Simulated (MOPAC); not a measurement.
**CH6AlBO (SMILES B[O][AlH][CH3]): MNDO**

What is the energy difference between two shapes of CH6AlBO at MNDO? 

The calculation is run with MOPAC 23.2.5.

8 further runs of the same task are left out: 2 that didn't finish, 6 set aside as unsound or not needed.

## 1. Starting point

CH6AlBO has 10 atoms, charge 0, and is taken as a singlet. SMILES: `B[O][AlH][CH3]`. Geometry: a GFN2-xTB relaxation, a rough one for these elements and not checked as a minimum. This is one conformer, not always the lowest.

Bond lengths: B1–O2 1.330 Å, O2–Al3 1.670 Å, Al3–C4 1.986 Å, B1–H5 1.180 Å, B1–H6 1.179 Å, Al3–H7 1.532 Å, C4–H8 1.096 Å, C4–H9 1.092 Å, C4–H10 1.096 Å. Some angles: B1–O2–Al3 178.4°, O2–Al3–C4 122.2°, O2–B1–H5 119.6°, O2–B1–H6 119.7°, O2–Al3–H7 110.9°, C4–Al3–H7 127.0°, Al3–C4–H8 112.0°, Al3–C4–H9 112.1°, Al3–C4–H10 111.9°, H5–B1–H6 120.7°.

## 2. Energy and forces at MNDO

Contents of ch6albo.mop:

```
MNDO 1SCF BONDS DISP GRADIENTS AUX(PRECISION=6) THREADS=1
CH6AlBO

B -0.428520 1 2.375870 1 0.401410 1
O 0.112320 1 1.170950 1 0.244440 1
Al 0.832440 1 -0.322710 1 0.044430 1
C -0.215140 1 -1.950620 1 -0.399890 1
H -0.653090 1 3.041710 1 -0.546210 1
H -0.686310 1 2.764970 1 1.484510 1
H 2.348450 1 -0.229440 1 0.245790 1
H -0.947250 1 -2.193030 1 0.378270 1
H 0.422870 1 -2.828220 1 -0.525430 1
H -0.785770 1 -1.829470 1 -1.327320 1
```

Launch:

```bash
$ mopac ch6albo.mop
```

ch6albo.out:

```text
MOPAC v23.2.5
MNDO CALCULATION RESULTS
[...]
           Empirical Formula: C H6 O B Al  =    10 atoms
      MOLECULAR POINT GROUP   :   C1
[...]
     SCF FIELD WAS ACHIEVED
[...]
                              SUM =        -99.76492 KCAL/MOL = FINAL HEAT OF FORMATION
          TOTAL ENERGY            =       -655.81388 EV
          ELECTRONIC ENERGY       =      -1765.59030 EV
          CORE-CORE REPULSION     =       1109.77641 EV
          COSMO AREA              =        126.34 SQUARE ANGSTROMS
          COSMO VOLUME            =        111.52 CUBIC ANGSTROMS
          GRADIENT NORM           =         82.29255          =       26.02319 PER ATOM
          IONIZATION POTENTIAL    =         10.627886 EV
          HOMO LUMO ENERGIES (EV) =        -10.628  0.385
          NO. OF FILLED LEVELS    =         11
          MOLECULAR WEIGHT        =         71.8493         POINT GROUP:  C1
[...]
                             CARTESIAN COORDINATES
   1    B       -0.428520000     2.375870000     0.401410000
   2    O        0.112320000     1.170950000     0.244440000
   3   Al        0.832440000    -0.322710000     0.044430000
   4    C       -0.215140000    -1.950620000    -0.399890000
   5    H       -0.653090000     3.041710000    -0.546210000
   6    H       -0.686310000     2.764970000     1.484510000
   7    H        2.348450000    -0.229440000     0.245790000
   8    H       -0.947250000    -2.193030000     0.378270000
   9    H        0.422870000    -2.828220000    -0.525430000
  10    H       -0.785770000    -1.829470000    -1.327320000
           Empirical Formula: C H6 O B Al  =    10 atoms
[...]
              NET ATOMIC CHARGES AND DIPOLE CONTRIBUTIONS
  ATOM NO.   TYPE          CHARGE      No. of ELECS.   s-Pop       p-Pop
    1          B           0.155569        2.8444     1.18580     1.65863
    2          O          -0.462762        6.4628     1.67810     4.78466
    3         Al           0.846857        2.1531     0.92880     1.22435
    4          C          -0.153141        4.1531     1.26132     2.89182
    5          H          -0.057591        1.0576     1.05759
    6          H          -0.056460        1.0565     1.05646
    7          H          -0.240239        1.2402     1.24024
    8          H          -0.011865        1.0119     1.01187
    9          H          -0.008649        1.0086     1.00865
   10          H          -0.011720        1.0117     1.01172
 DIPOLE           X         Y         Z       TOTAL
 POINT-CHG.     0.712    -1.686    -0.229     1.845
 HYBRID        -0.585     0.334    -0.005     0.674
 SUM            0.127    -1.353    -0.233     1.378
[...]
 * JOB ENDED NORMALLY *
[...]
```

Run time: 0.02 s. Hardware: 1 thread of Arm Neoverse V1, shared host.

## 3. The distorted shape: the response to a field at MNDO

Contents of mol.xyz:

```xyz
10
CH6AlBO, MNDO
B     -0.448520     2.391327     0.439679
O      0.067203     1.173210     0.297406
Al     0.917030    -0.268676    -0.003131
C     -0.259352    -1.859369    -0.401570
H     -0.723847     3.013329    -0.579376
H     -0.672627     2.670857     1.493618
H      2.421173    -0.282735     0.268354
H     -0.922108    -2.171762     0.445519
H      0.379333    -2.842070    -0.473434
H     -0.762877    -1.844843    -1.304753
```

Contents of run.mop:

```
MNDO STATIC 1SCF AUX(PRECISION=6) THREADS=1
CH6AlBO, MNDO

B  -0.44852 1  2.39133 1  0.43968 1
O   0.06720 1  1.17321 1  0.29741 1
Al  0.91703 1 -0.26868 1 -0.00313 1
C  -0.25935 1 -1.85937 1 -0.40157 1
H  -0.72385 1  3.01333 1 -0.57938 1
H  -0.67263 1  2.67086 1  1.49362 1
H   2.42117 1 -0.28274 1  0.26835 1
H  -0.92211 1 -2.17176 1  0.44552 1
H   0.37933 1 -2.84207 1 -0.47343 1
H  -0.76288 1 -1.84484 1 -1.30475 1
```

Launch:

```bash
$ obabel mol.xyz -omop -xk "MNDO STATIC 1SCF AUX(PRECISION=6) THREADS=1" -O run.mop
$ mopac run.mop
```

run.out:

```text
MOPAC v23.2.5
MNDO CALCULATION RESULTS
[...]
           Empirical Formula: C H6 O B Al  =    10 atoms
      MOLECULAR POINT GROUP   :   C1
[...]
     SCF FIELD WAS ACHIEVED
[...]
          FINAL HEAT OF FORMATION =        -87.32116 KCAL/MOL =    -365.35173 KJ/MOL
          COSMO AREA              =        127.80 SQUARE ANGSTROMS
          COSMO VOLUME            =        112.92 CUBIC ANGSTROMS
          IONIZATION POTENTIAL    =         10.623589 EV
          HOMO LUMO ENERGIES (EV) =        -10.624  0.207
          NO. OF FILLED LEVELS    =         11
          MOLECULAR WEIGHT        =         71.8493         POINT GROUP:  C1
[...]
              NET ATOMIC CHARGES AND DIPOLE CONTRIBUTIONS
  ATOM NO.   TYPE          CHARGE      No. of ELECS.   s-Pop       p-Pop
    1          B           0.147320        2.8527     1.19032     1.66236
    2          O          -0.475561        6.4756     1.68751     4.78805
    3         Al           0.858967        2.1410     0.93342     1.20761
    4          C          -0.153512        4.1535     1.27390     2.87961
    5          H          -0.050885        1.0509     1.05089
    6          H          -0.049813        1.0498     1.04981
    7          H          -0.225767        1.2258     1.22577
    8          H          -0.010686        1.0107     1.01069
    9          H          -0.036316        1.0363     1.03632
   10          H          -0.003745        1.0037     1.00375
 DIPOLE           X         Y         Z       TOTAL
 POINT-CHG.     1.211    -1.154    -0.509     1.748
 HYBRID        -0.492     0.275    -0.074     0.569
 SUM            0.719    -0.879    -0.582     1.276
[...]
          CARTESIAN COORDINATES
    NO.       ATOM         X         Y         Z
     1         B       -2.3023   -0.4160   -0.0152
     2         O       -1.0253   -0.0480    0.0473
     3        Al        0.5407    0.6105   -0.0275
     4         C        2.0212   -0.7607   -0.0006
     5         H       -2.7490   -0.7306   -1.1118
     6         H       -2.8019   -0.4976    0.9763
     7         H        0.6878    2.1251    0.1160
     8         H        2.0836   -1.3597    0.9438
     9         H        3.0706   -0.2392    0.0733
    10         H        2.1163   -1.3522   -0.8435
[...]
 * JOB ENDED NORMALLY *
[...]
```

It took 0.06 s on 1 thread of Arm Neoverse V1, shared host.

## 4. Results

Level: MNDO.

| quantity | value |
| --- | --- |
| first shape: total energy | -24.10072 Eh |
| first shape: dipole moment | 1.38 D |
| first shape: HOMO energy | -10.63 eV |
| first shape: LUMO energy | 0.39 eV |
| first shape: HOMO–LUMO gap | 11.01 eV |
| first shape: heat of formation at this unrelaxed shape | -99.8 kcal/mol |
| first shape: largest force on an atom | 2.321 eV/Å |
| distorted shape: dipole moment | 1.28 D |
| distorted shape: HOMO energy | -10.62 eV |
| distorted shape: LUMO energy | 0.21 eV |
| distorted shape: HOMO–LUMO gap | 10.83 eV |
| distorted shape: heat of formation | -87.3 kcal/mol |
| energy change with the atoms displaced | 0.540 eV |

What this shows: With the atoms displaced the energy rises by 0.54 eV (52.1 kJ/mol). The first shape isn't relaxed at this level, so the change isn't measured from a minimum. The largest force (first shape) is 2.32 eV/Å: the shape isn't a stationary point for this species at this level.
